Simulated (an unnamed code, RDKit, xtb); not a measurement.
# C4H7F2NO: ranking a sample of isomers, part 2 of 2

A sample of isomers of C4H7F2NO is drawn. Aim: find which of them has the lowest free energy at 298.15 K, then its properties. The sample is small against all isomers, and the most stable one of this formula need not be in it.

xtb, the unnamed code and PySCF; isolated molecules. The steps go on from the part before.

### Step 9. The final energy

Each finalist gets a single point at CCSD(T)/def2-SVP + MP2/def2-TZVPP - MP2/def2-SVP.

c674a, CCSD(T)/def2-SVP:

input.yaml

```yaml
basis:
  gaussian:
    orbitals: def2-SVP
crystal:
  periodic: [false, false, false]
  atoms:
    - symbol: C
      position_ang: [0.474614, -1.020455, 0.587054]
    - symbol: C
      position_ang: [-1.030312, -0.914873, 0.396128]
    - symbol: C
      position_ang: [-1.790702, -0.894076, 1.708680]
    - symbol: C
      position_ang: [-1.571624, 0.365982, 2.507291]
    - symbol: F
      position_ang: [-1.914976, 1.451033, 1.761300]
    - symbol: F
      position_ang: [-2.372768, 0.355792, 3.597504]
    - symbol: N
      position_ang: [1.198212, -1.007525, -0.560272]
    - symbol: O
      position_ang: [0.990145, -1.115823, 1.683583]
    - symbol: H
      position_ang: [2.205615, -1.065990, -0.492319]
    - symbol: H
      position_ang: [0.771127, -0.907795, -1.469014]
    - symbol: H
      position_ang: [-1.360884, -1.768727, -0.218197]
    - symbol: H
      position_ang: [-1.257242, -0.007896, -0.188878]
    - symbol: H
      position_ang: [-1.488132, -1.743948, 2.337216]
    - symbol: H
      position_ang: [-2.873221, -0.973210, 1.523947]
    - symbol: H
      position_ang: [-0.528149, 0.490802, 2.837002]
correlation:
  method: ccsd_t
  frozen_orbitals: {F: 1, H: 0, C: 1, O: 1, "N": 1}
```

Launch:

```bash
$ dft run input.yaml --threads 4 --pin off --max-ram 7830MiB --events-out events.jsonl --progress --plain --runs-dir runs
```

What it wrote (excerpt; [...] marks lines left out):

```text
Warning: RAYON_NUM_THREADS=4 ignored (pool sized by the plan → 4); use --threads N
Functional definition: HF
  name "HF"
[...]
1476 factors; integrals over basis functions are off by at most 1.4e-3 eV
[...]
mean field -13153.87178473 eV, -483.3958720743 hartree, gradient 9.9e-7 eV, S^2 0.000000; 0 other end points of the search recorded, 0 dependent functions left out
8 core orbitals not correlated: weight in the atoms' cores, before any rotation towards them, 1.000 or more for the frozen orbitals, at most 0.000 for the correlated occupied ones
reference -13153.87178473 eV, -483.3958720743 hartree; 24, 24 occupied and 115, 115 virtual orbitals, 1476 factors
second order -34.16717586 eV of doubles, -0.00000000 eV of singles
cycle   1  -34.57045516 eV  change   -4.0e-1 eV  update   1.3e-1
[...]
cycle   9  -35.57230884 eV  change   -1.5e-5 eV  update   2.6e-5
perturbative correction -0.97287228 eV, -0.0357523968 hartree
Total energy: -13190.41696585 eV, -484.7388827093 hartree
```

It took 58 s on 4 threads of Arm Neoverse V1, shared host; peak memory 1.5 GiB.

### Step 10. c674a at MP2/def2-TZVPP

input.yaml, as its differences from that of step 9:

```diff
@@ -1,4 +1 @@
-basis:
-  gaussian:
-    orbitals: def2-SVP
 crystal:
@@ -18,3 +15,3 @@
       position_ang: [-2.372768, 0.355792, 3.597504]
-    - symbol: N
+    - symbol: "N"
       position_ang: [1.198212, -1.007525, -0.560272]
@@ -36,4 +33,7 @@
       position_ang: [-0.528149, 0.490802, 2.837002]
+basis:
+  gaussian:
+    orbitals: def2-TZVPP
 correlation:
-  method: ccsd_t
+  method: mp2
   frozen_orbitals: {F: 1, H: 0, C: 1, O: 1, "N": 1}
```

Launch:

```bash
$ dft run input.yaml --threads 4 --pin off --max-ram 7830MiB --events-out events.jsonl --progress --plain --runs-dir runs
```

What it wrote:

```text
Warning: RAYON_NUM_THREADS=4 ignored (pool sized by the plan → 4); use --threads N
[... 2 set-up lines as earlier in the session ...]
  exchange = exact_x
  correlation = 0
2131 factors; integrals over basis functions are off by at most 1.1e-3 eV
mean field evaluation 1: about -13163.0833 eV, gradient 5.4e1 eV
mean field evaluation 2: about -13163.4463 eV, gradient 5.4e1 eV
mean field evaluation 4: about -13169.4524 eV, gradient 6.4e0 eV
mean field evaluation 8: about -13169.5755 eV, gradient 5.4e-1 eV
mean field evaluation 16: about -13169.5772 eV, gradient 2.7e-6 eV
mean field -13169.57721130 eV, -483.9730358553 hartree, gradient 2.7e-6 eV, S^2 0.000000; 0 other end points of the search recorded, 0 dependent functions left out
8 core orbitals not correlated: weight in the atoms' cores, before any rotation towards them, 1.000 or more for the frozen orbitals, at most 0.000 for the correlated occupied ones
reference -13169.57721130 eV, -483.9730358553 hartree; 24, 24 occupied and 314, 314 virtual orbitals, 2131 factors
second order -43.40367303 eV of doubles, -0.00000000 eV of singles
Total energy: -13212.98088433 eV, -485.5680914192 hartree
```

It took 16 s on 4 threads of Arm Neoverse V1, shared host; peak memory 1.3 GiB.

### Step 11. c730c at CCSD(T)/def2-SVP

input.yaml

```yaml
crystal:
  periodic: [false, false, false]
  atoms:
    - {symbol: C, position_ang: [2.177515, 0.628767, 1.038027]}
    - {symbol: C, position_ang: [1.368336, 0.548231, -0.245027]}
    - {symbol: C, position_ang: [0.147767, 1.479352, -0.169720]}
    - {symbol: C, position_ang: [0.978961, -0.884317, -0.558329]}
    - {symbol: F, position_ang: [2.064754, -1.683197, -0.526567]}
    - {symbol: F, position_ang: [0.463871, -0.979651, -1.818840]}
    - {symbol: "N", position_ang: [-0.648669, 1.490388, -1.265679]}
    - {symbol: O, position_ang: [-0.061556, 2.172977, 0.803127]}
    - {symbol: H, position_ang: [3.093896, 0.030546, 0.956008]}
    - {symbol: H, position_ang: [2.439714, 1.672716, 1.248665]}
    - {symbol: H, position_ang: [1.589855, 0.268380, 1.895121]}
    - {symbol: H, position_ang: [1.984175, 0.877076, -1.101926]}
    - {symbol: H, position_ang: [-1.473051, 2.076037, -1.243104]}
    - {symbol: H, position_ang: [-0.504521, 0.852353, -2.035209]}
    - {symbol: H, position_ang: [0.228434, -1.290344, 0.143032]}
basis:
  gaussian: {orbitals: def2-SVP}
total_charge: 0
correlation: {method: ccsd_t, frozen_orbitals: {F: 1, H: 0, C: 1, O: 1, "N": 1}}
```

Launch:

```bash
$ dft run input.yaml --threads 4 --pin off --max-ram 7830MiB --events-out events.jsonl --progress --plain --runs-dir runs
```

What it wrote (excerpt; [...] marks lines left out):

```text
Warning: RAYON_NUM_THREADS=4 ignored (pool sized by the plan → 4); use --threads N
[... 2 set-up lines as earlier in the session ...]
[...]
1476 factors; integrals over basis functions are off by at most 1.3e-3 eV
[...]
mean field -13153.73489645 eV, -483.3908415230 hartree, gradient 9.7e-7 eV, S^2 0.000000; 0 other end points of the search recorded, 0 dependent functions left out
8 core orbitals not correlated: weight in the atoms' cores, before any rotation towards them, 1.000 or more for the frozen orbitals, at most 0.000 for the correlated occupied ones
reference -13153.73489645 eV, -483.3908415230 hartree; 24, 24 occupied and 115, 115 virtual orbitals, 1476 factors
second order -34.29368411 eV of doubles, -0.00000000 eV of singles
cycle   1  -34.65259081 eV  change   -3.6e-1 eV  update   1.3e-1
[...]
cycle   9  -35.66928297 eV  change   -6.7e-6 eV  update   3.1e-5
perturbative correction -0.99348689 eV, -0.0365099698 hartree
Total energy: -13190.39766632 eV, -484.7381734645 hartree
```

It took 58 s on 4 threads of Arm Neoverse V1, shared host; peak memory 1.5 GiB.

### Step 12. Putting it together

Energies in kcal/mol from c674a; G adds the thermal terms to the CCSD(T)/def2-SVP + MP2/def2-TZVPP - MP2/def2-SVP energy. The columns left of the relaxed level are at the tight-binding geometries.

```csv
label,SMILES,spin,GFN2-xTB,HF/STO-3G,r2SCAN-D4/def2-SVP,PBE0-D3(BJ)/def2-SVP,HF/def2-SVP,MP2/def2-SVP,CCSD(T)/def2-SVP + MP2/def2-TZVPP - MP2/def2-SVP,G,share at equilibrium,T1
c674a,NC(=O)CCC(F)F,singlet,0.0,0.0,0.0,0.0,0.0,0.0,0.0,0.0,92.3 %,0.013
c730c,C[C@H](C(N)=O)C(F)F,singlet,0.3,0.6,0.4,0.6,3.2,0.2,1.4,1.5,7.6 %,0.013
c227a,CC(=O)NCC(F)F,singlet,-0.5,-1.0,4.9,4.8,4.1,5.7,5.4,4.4,0.1 %,0.013
c215a,CNC(=O)C(C)(F)F,singlet,-0.9,-0.6,3.2,3.8,6.1,4.3,5.8,4.9,< 0.1 %,0.013
c734a,CNC(=O)CC(F)F,singlet,0.1,2.2,6.2,6.0,6.1,6.6,7.0,6.2,< 0.1 %,0.013
```

Lowest found: c674a, `NC(=O)CCC(F)F`, a singlet. Bond lengths: C1–C2 1.521 Å, C2–C3 1.517 Å, C3–C4 1.508 Å, C4–F5 1.361 Å, C4–F6 1.353 Å, C1–N7 1.357 Å, C1–O8 1.215 Å, N7–H9 1.011 Å, N7–H10 1.009 Å, C2–H11 1.103 Å, C2–H12 1.103 Å, C3–H13 1.099 Å, C3–H14 1.101 Å, C4–H15 1.101 Å. Some angles: C1–C2–C3 112.9°, C2–C1–N7 114.9°, C2–C1–O8 122.6°, N7–C1–O8 122.5°, C2–C3–C4 113.4°, C3–C4–F5 109.8°, C3–C4–F6 109.5°, F5–C4–F6 107.4°, C1–C2–H11 108.2°, C1–C2–H12 109.1°.

```xyz
15

C     0.4746   -1.0205    0.5871
C    -1.0303   -0.9149    0.3961
C    -1.7907   -0.8941    1.7087
C    -1.5716    0.3660    2.5073
F    -1.9150    1.4510    1.7613
F    -2.3728    0.3558    3.5975
N     1.1982   -1.0075   -0.5603
O     0.9901   -1.1158    1.6836
H     2.2056   -1.0660   -0.4923
H     0.7711   -0.9078   -1.4690
H    -1.3609   -1.7687   -0.2182
H    -1.2572   -0.0079   -0.1889
H    -1.4881   -1.7439    2.3372
H    -2.8732   -0.9732    1.5239
H    -0.5281    0.4908    2.8370
```

### Step 13. What came out

The summary covers parts 1 to 2.

| quantity | value |
| --- | --- |
| lowest structure found | NC(=O)CCC(F)F, singlet |
| next finalist | C[C@H](C(N)=O)C(F)F, singlet, 1.5 kcal/mol higher in G |
| share at equilibrium, among the finalists | 92.3 % |
| funnel | 50 starts, 48 minima at GFN2-xTB, 18 screening runs, 6 relaxed, 5 ranked |

`NC(=O)CCC(F)F` comes out lowest. Its margin of 1.5 kcal/mol is inside the likely error of CCSD(T)/def2-SVP + MP2/def2-TZVPP - MP2/def2-SVP with harmonic terms (about 1.5 kcal/mol), so the order of the first two is not settled. r2SCAN-D4/def2-SVP, PBE0-D3(BJ)/def2-SVP, HF/def2-SVP and MP2/def2-SVP already put its bonding pattern lowest among the structures in one piece; GFN2-xTB favours the singlet CNC(=O)C(C)(F)F; HF/STO-3G favours the singlet CC(=O)NCC(F)F. 29 minima inside the window were never screened. The search is not exhaustive (a finite list of starts, one conformer a finalist), so a lower isomer can't be ruled out. Only 14 drawn patterns were tried, so whole families of isomers are missing, and the result ranks this sample alone. The lowest isomer need not be the one that is made and kept in a bottle, which depends on barriers.
